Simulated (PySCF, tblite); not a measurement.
# C₄H₆AsBS: geometry, infrared bands and NMR shifts

Wanted: the infrared bands and NMR shifts of C₄H₆AsBS (`[AsH2]Bc1cccs1`), by calculation.

The runs use tblite 0.8.0 and PySCF 2.14.0, with density-fitted response routines of our own; the level of theory stands in each step. All values are computed, except where a source is named. Atoms count from 0, in the outputs and in this text.

**1. The starting structure**

13 atoms, charge 0, multiplicity 1; geometry from: force field or distance geometry start.

Bonds of the start (Å): As0–B1 2.06, B1–C2 1.55, C2–C3 1.35, C3–C4 1.35, C4–C5 1.37, C5–S6 1.83, S6–C2 1.87, As0–H7 1.57, As0–H8 1.56, B1–H9 1.17, C3–H10 1.12, C4–H11 1.11, C5–H12 1.08.

**2. Relaxing the molecule with GFN2-xTB**

The job: settings as JSON, then the geometry in Å.

```
{"job": {"kind": "relax", "xc": "GFN2-xTB", "basis": "xTB"}, "charge": 0, "multiplicity": 1}
As     3.013400     0.334300     0.122900
B      1.458900     0.210100    -1.216300
C      0.013900     0.153600    -0.660400
C     -0.477000    -0.705100     0.261500
C     -1.776100    -0.597600     0.619300
C     -2.502300     0.383000    -0.009100
S     -1.399600     1.266900    -1.164200
H      3.009300    -0.989300     0.963900
H      2.655900     1.486900     1.117900
H      1.618400     0.598200    -2.304500
H      0.185600    -1.482000     0.719000
H     -2.257300    -1.263100     1.364600
H     -3.547600     0.604600     0.167700
```

The run is started by

```bash
> OMP_NUM_THREADS=1 python probes_run.py task.json out
```

One launch serves the whole session: the jobs run in the order shown.

Log:

```text
step      E/eV     max force
  0    -500.19809    3.473
  1    -500.52675    1.508
  2    -500.70902    1.138
  3    -500.90540    1.480
  4    -500.98203    1.052
  5    -501.09543    0.581
  6    -501.12619    0.461
  7    -501.15454    0.514
  8    -501.16614    0.316
  9    -501.17746    0.287
 10    -501.18897    0.293
 11    -501.20124    0.333
 12    -501.21175    0.255
 13    -501.22244    0.281
 14    -501.23404    0.305
 15    -501.24337    0.294
 16    -501.24920    0.203
 17    -501.25309    0.129
 18    -501.25597    0.136
 19    -501.25798    0.129
 20    -501.25936    0.127
 21    -501.26090    0.124
 22    -501.26361    0.223
 23    -501.26808    0.314
 24    -501.27420    0.326
 25    -501.28121    0.232
 26    -501.28905    0.268
 27    -501.29760    0.283
 28    -501.30579    0.259
 29    -501.31151    0.166
 30    -501.31451    0.133
 31    -501.31722    0.162
 32    -501.32071    0.231
 33    -501.32417    0.290
 34    -501.32755    0.145
 35    -501.32965    0.115
 36    -501.33051    0.113
 37    -501.33262    0.139
 38    -501.33529    0.174
 39    -501.33939    0.195
 40    -501.34393    0.208
 41    -501.34867    0.221
 42    -501.35309    0.186
 43    -501.35683    0.185
 44    -501.36061    0.160
 45    -501.36524    0.212
 46    -501.36966    0.243
 47    -501.37482    0.245
 48    -501.38005    0.222
 49    -501.38679    0.160
 50    -501.38948    0.168
 51    -501.39411    0.135
 52    -501.39734    0.135
 53    -501.40325    0.189
 54    -501.40990    0.289
 55    -501.41028    0.338
 56    -501.42010    0.186
 57    -501.42471    0.140
 58    -501.43047    0.162
 59    -501.43275    0.153
 60    -501.43659    0.121
 61    -501.43815    0.115
 62    -501.43952    0.092
 63    -501.44071    0.063
 64    -501.44164    0.071
 65    -501.44221    0.060
 66    -501.44263    0.065
 67    -501.44307    0.042
 68    -501.44358    0.046
 69    -501.44392    0.039
 70    -501.44412    0.033
 71    -501.44428    0.038
 72    -501.44445    0.036
 73    -501.44462    0.037
 74    -501.44477    0.032
 75    -501.44490    0.030
 76    -501.44505    0.032
 77    -501.44521    0.034
 78    -501.44540    0.041
 79    -501.44565    0.045
 80    -501.44604    0.049
 81    -501.44664    0.059
 82    -501.44733    0.061
 83    -501.44786    0.057
 84    -501.44821    0.053
 85    -501.44858    0.057
 86    -501.44902    0.056
 87    -501.45016    0.037
 88    -501.45042    0.031
 89    -501.45063    0.034
 90    -501.45073    0.038
 91    -501.45084    0.032
 92    -501.45095    0.034
 93    -501.45108    0.029
 94    -501.45128    0.038
 95    -501.45150    0.040
 96    -501.45170    0.038
 97    -501.45189    0.029
 98    -501.45203    0.022
 99    -501.45210    0.014
100    -501.45213    0.008
```

Relaxation path: (not every step is listed)

| step | energy from step 0 (eV) | largest force (eV/Å) |
| --- | --- | --- |
| 0 | 0.0000 | 3.4734 |
| 1 | -0.3287 | 1.5085 |
| 2 | -0.5109 | 1.1378 |
| 3 | -0.7073 | 1.4800 |
| 4 | -0.7839 | 1.0521 |
| 5 | -0.8973 | 0.5806 |
| 6 | -0.9281 | 0.4611 |
| 7 | -0.9565 | 0.5136 |
| 8 | -0.9681 | 0.3160 |
| 16 | -1.0511 | 0.2034 |
| 24 | -1.0761 | 0.3256 |
| 32 | -1.1226 | 0.2309 |
| 40 | -1.1458 | 0.2076 |
| 48 | -1.1820 | 0.2219 |
| 56 | -1.2220 | 0.1862 |
| 64 | -1.2436 | 0.0713 |
| 72 | -1.2464 | 0.0357 |
| 80 | -1.2480 | 0.0492 |
| 88 | -1.2523 | 0.0308 |
| 95 | -1.2534 | 0.0396 |
| 96 | -1.2536 | 0.0379 |
| 97 | -1.2538 | 0.0294 |
| 98 | -1.2539 | 0.0222 |
| 99 | -1.2540 | 0.0139 |
| 100 | -1.2540 | 0.0080 |

Close pairs (by a distance rule), those that changed most:

| bond | before (Å) | after (Å) | change (Å) |
| --- | --- | --- | --- |
| C5–S6 | 1.825 | 1.708 | -0.117 |
| C2–S6 | 1.868 | 1.753 | -0.115 |
| As0–H7 | 1.568 | 1.502 | -0.066 |
| As0–H8 | 1.564 | 1.500 | -0.064 |
| As0–B1 | 2.056 | 2.000 | -0.055 |
| C3–C4 | 1.352 | 1.402 | +0.050 |
| C3–H10 | 1.119 | 1.080 | -0.039 |
| C4–H11 | 1.109 | 1.076 | -0.033 |

The end geometry stands in the next job.

**3. Vibrational analysis with GFN2-xTB**

The job: settings as JSON, then the geometry in Å.

```
{"job": {"kind": "ir", "xc": "GFN2-xTB", "basis": "xTB"}, "charge": 0, "multiplicity": 1}
As     2.955673    -0.370747    -0.072778
B      1.380497     0.566196    -0.874444
C     -0.045436     0.253429    -0.445556
C     -0.502518    -0.680179     0.461171
C     -1.896242    -0.719088     0.606746
C     -2.522536     0.196236    -0.187956
S     -1.420284     1.101386    -1.127672
H      2.534117    -0.207346     1.360000
H      3.795040     0.868698     0.024080
H      1.537434     1.314502    -1.767502
H      0.170534    -1.325627     1.005030
H     -2.416224    -1.386873     1.270607
H     -3.574442     0.389899    -0.269455
```

Log:

```text
mode    cm-1     km/mol
  1      63.9      0.69
  2      88.3      0.47
  3     144.9      0.41
  4     199.1      1.20
  5     212.1      1.17
  6     419.7      1.52
  7     479.1      9.63
  8     519.5     30.20
  9     544.8      0.45
 10     598.1     10.01
 11     671.5     11.54
 12     724.6     10.76
 13     730.7     48.64
 14     750.3      6.40
 15     756.2      8.14
 16     818.5      1.92
 17     854.9      0.97
 18     859.4     27.46
 19     966.9     40.56
 20    1013.7    243.42
 21    1074.0     22.82
 22    1081.2     20.19
 23    1154.4     25.79
 24    1196.5     40.50
 25    1341.8     27.64
 26    1415.8    103.26
 27    1515.9     33.36
 28    1895.8    611.78
 29    1914.7    736.39
 30    2590.2    120.37
 31    3074.6     24.74
 32    3125.8     22.86
 33    3155.5      8.91
```

Which atoms move in the most intense modes:

| cm⁻¹ | km/mol | atoms |
| --- | --- | --- |
| 731 | 48.6 | H7 26 %, B1 24 %, H9 23 % |
| 967 | 40.6 | H9 63 %, C2 15 %, C3 11 % |
| 1014 | 243.4 | H7 49 %, H8 48 % |
| 1196 | 40.5 | H11 33 %, H10 19 %, C5 11 %, C2 11 % |
| 1416 | 103.3 | C4 40 %, C3 27 %, C2 15 %, C5 14 % |
| 1896 | 611.8 | H7 97 % |
| 1915 | 736.4 | H8 97 % |
| 2590 | 120.4 | H9 92 % |

**4. Shielding tensors: PBE0/pcSseg-1**

Settings changed since step 3:

```diff
@@ -1,2 +1,2 @@
-{"job": {"kind": "ir", "xc": "GFN2-xTB", "basis": "xTB"}, "charge": 0, "multiplicity": 1}
+{"job": {"kind": "nmr", "xc": "PBE0", "basis": "pcSseg-1"}, "charge": 0, "multiplicity": 1}
 As     2.955673    -0.370747    -0.072778
```

Method: GIAO PBE0/pcSseg-1 NMR shielding, non-relativistic, gas phase.

Log:

```text
coarse grid: 54384 points
cycle   1  E = -2813.9875161180  dE =  2.472e-01  |g| = 7.212e-01  |ddm| = 3.654e+00
cycle   2  E = -2813.9696126653  dE =  1.790e-02  |g| = 5.985e-01  |ddm| = 8.070e-01
cycle   3  E = -2814.0121334681  dE = -4.252e-02  |g| = 2.282e-01  |ddm| = 7.002e-01
cycle   4  E = -2814.0262824282  dE = -1.415e-02  |g| = 6.249e-02  |ddm| = 2.916e-01
cycle   5  E = -2814.0270612089  dE = -7.788e-04  |g| = 1.705e-02  |ddm| = 6.747e-02
cycle   6  E = -2814.0271393129  dE = -7.810e-05  |g| = 5.831e-03  |ddm| = 2.466e-02
cycle   7  E = -2814.0271476543  dE = -8.341e-06  |g| = 1.698e-03  |ddm| = 7.667e-03
final grid: 113096 points
cycle   8  E = -2814.0271272015  dE =  1.394e-06  |g| = 2.863e-03  |ddm| = 5.096e-03
cycle   9  E = -2814.0271218845  dE =  5.317e-06  |g| = 5.217e-03  |ddm| = 8.173e-03
cycle  10  E = -2814.0271294213  dE = -7.537e-06  |g| = 5.070e-04  |ddm| = 5.413e-03
cycle  11  E = -2814.0271294921  dE = -7.081e-08  |g| = 5.621e-05  |ddm| = 5.516e-04
cycle  12  E = -2814.0271294930  dE = -8.249e-10  |g| = 2.608e-05  |ddm| = 8.793e-05
converged SCF energy = -2814.0271294930

GIAO shielding tensors (ppm)
atom      isotropic    diamagn.    paramagn.     s11        s22        s33       span
  0 As    1824.497    2878.026   -1053.529   1731.575   1761.678   1980.239    248.664
  1 B       22.710     189.236    -166.526    -69.970     12.423    125.679    195.649
  2 C       27.569     258.257    -230.688    -49.897     -4.140    136.743    186.640
  3 C       38.282     252.916    -214.634    -43.812     12.619    146.041    189.853
  4 C       53.620     253.263    -199.643    -27.582     39.401    149.041    176.623
  5 C       34.985     262.625    -227.640    -68.158     30.050    143.063    211.221
  6 S      227.845    1056.711    -828.866     79.227    224.229    380.078    300.851
  7 H       28.428      30.436      -2.008     20.452     25.414     39.417     18.965
  8 H       28.722      28.460       0.262     21.476     23.669     41.022     19.547
  9 H       23.310      29.009      -5.699     16.796     23.552     29.583     12.788
 10 H       23.465      33.180      -9.714     19.284     22.831     28.282      8.998
 11 H       24.248      30.696      -6.448     20.966     24.994     26.784      5.818
 12 H       23.659      30.389      -6.730     21.227     23.277     26.472      5.246
```

It took 1.8 min on 1 thread of Intel Xeon at 2.50GHz, shared host; peak memory 0.86 GiB.

Shifts follow as δ = σ(reference) − σ, with reference shieldings (ppm) from runs at the same level and on the same kind of geometry: 1H TMS 31.72, 13C TMS 186.9, 11B BF3·OEt2 100.1, 33S CS2 504, 75As AsH3 1989. The references are single molecules in the gas phase. Shifts against hydride references such as AlH4− lie on their own scale. Atoms listed in one row are averaged.

| atoms | environment | σ (ppm) | δ (ppm) |
| --- | --- | --- | --- |
| C2 | substituted aromatic carbon next to the ring sulfur | 27.6 | 159.4 |
| C5 | aromatic CH next to the ring sulfur | 35.0 | 151.9 |
| C3 | aromatic CH | 38.3 | 148.6 |
| C4 | aromatic CH | 53.6 | 133.3 |
| H9 | hydrogen on a boron bonded to C, As | 23.31 | 8.41 |
| H10 | hydrogen on an aromatic CH | 23.47 | 8.25 |
| H12 | hydrogen on an aromatic CH next to the ring sulfur | 23.66 | 8.06 |
| H11 | hydrogen on an aromatic CH | 24.25 | 7.47 |
| H7, H8 | hydrogen on an arsenic bonded to B | 28.58 | 3.14 |
| As0 | arsenic bonded to B, 2 H | 1824 | 164 |
| B1 | boron bonded to C, As, H | 22.7 | 77.4 |
| S6 | aromatic ring sulfur | 228 | 276 |

The run also stored atomic charges by several schemes (e):

| atoms | Mulliken | IAO | Hirshfeld | ESP fit |
| --- | --- | --- | --- | --- |
| As0 | -0.28 | 0.11 | 0.05 | -0.22 |
| B1 | 0.40 | -0.11 | 0.05 | 0.17 |
| C2 | -0.53 | -0.26 | -0.11 | -0.14 |
| C3 | -0.04 | -0.13 | -0.05 | 0.00 |
| C4 | -0.04 | -0.19 | -0.07 | -0.33 |
| C5 | -0.26 | -0.29 | -0.06 | -0.10 |
| S6 | 0.29 | 0.37 | 0.13 | 0.01 |

Mayer bond orders: As0–B1 1.05, B1–C2 1.02, C2–C3 1.49, C3–C4 1.34, C4–C5 1.51, C5–S6 1.24, S6–C2 1.13.

Ring of atoms C2, C3, C4, C5, S6: NICS(0) -11.2, NICS(1) -11.4, NICS(1)zz -27.1 ppm (means of both faces).

Orbitals, density, ELF and potential are computed afterwards from the orbital file.

Frontier orbitals at PBE0/pcSseg-1, with the share of their density that lies nearest to each atom:

| orbital | energy (eV) | lies on |
| --- | --- | --- |
| HOMO | -7.07 | As0 40 %; C2 14 %; C5 11 % |
| LUMO | -2.20 | B1 33 %; C3, C5 about 13 % each; S6 11 % |

ELF in a plane through or near 9 of the atoms.

Ten even steps from ' ' (0.00) to '@' (1.00):
```
                                                        
                                                        
                  ....        --====::                  
                ==@@@@++    ::##%%##++                  
              ..@@@@@@@@    ==%%@@@@##..                
              ..@@@@@@@@..  ==**..==**..                
                ++@@@@@@::..++==++..**::--##**..        
        ::--..  --##--::##++##%%..++%%++%%@@@@++        
      ==%%@@##==++##::::@@::::**::++==::@@@@@@**        
      ==%%@@%%::--@@##++%%..--**  --##==**####::        
      --##%%==----++**----**%%**++++####--..            
      ..==**::++++----  ..++::@@@@..**++::              
        ::====--==##==  ++@@@@++##++##@@@@++            
        ..::==**%%%%==  %%@@@@%%::==@@@@@@@@            
          ..::==****::  ##@@@@##  ..@@@@@@%%            
              ......    ..####..    ::%%**..            
                                                        
                                                        
                                                        
                                                        
```
The map spans 12.9 Å across and 9.2 Å up, centred on the molecule. Atoms in the plane (x, y in Å): B1 (-1.5, 0.9), C2 (0.0, 0.5), C3 (0.6, -0.7), C4 (2.0, -0.7), C5 (2.5, 0.5), S6 (1.2, 1.7), H9 (-1.8, 2.0), H10 (0.0, -1.6), H11 (2.6, -1.6).

On the surface of density 0.002 e/bohr³ the electrostatic potential runs from -0.66 V near As0 to 1.23 V near H12.

**5. What came out**

| quantity | value |
| --- | --- |
| strongest single infrared mode (GFN2-xTB) | 1915 cm⁻¹, 736 km/mol |
| zero-point energy (GFN2-xTB) | 51.4 kcal/mol |
| 13C shifts against TMS (PBE0/pcSseg-1) | 159.4, 151.9, 148.6, 133.3 ppm |
| 1H shifts against TMS (PBE0/pcSseg-1, means over atoms taken as alike) | 8.41, 8.25, 8.06, 7.47, 3.14 ppm |
| 75As shifts against AsH3 (PBE0/pcSseg-1) | 164 ppm |
| 11B shifts against BF3·OEt2 (PBE0/pcSseg-1) | 77.4 ppm |
| 33S shifts against CS2 (PBE0/pcSseg-1) | 276 ppm |
| surface potential, least and greatest | -0.66 V and 1.23 V |

**Reading.** The optimisation took 100 steps and gained 1.254 eV; among the close pairs (by a distance rule), C5–S6 changed most, from 1.825 to 1.708 Å. All 33 modes are real, so the xTB geometry is a minimum. The strongest single mode, at 1915 cm⁻¹, moves mainly H8. GFN2-xTB is a fitted tight-binding method: band positions and strengths are rough. Its intensities can rank the bands wrongly. At PBE0/pcSseg-1: The largest span, 301 ppm, is at S6, where the paramagnetic term is -829 ppm. NICS(1)zz of -27 ppm above the planar ring from C2 marks a diatropic (aromatic) ring current. At PBE0/pcSseg-1, counted by nearest atom on the grid, the HOMO lies on As0 40 %; C2 14 %, the LUMO on B1 33 %; C3, C5 about 13 % each. Spin-orbit coupling is left out, which matters for shieldings and couplings at and beside the heavy atoms.
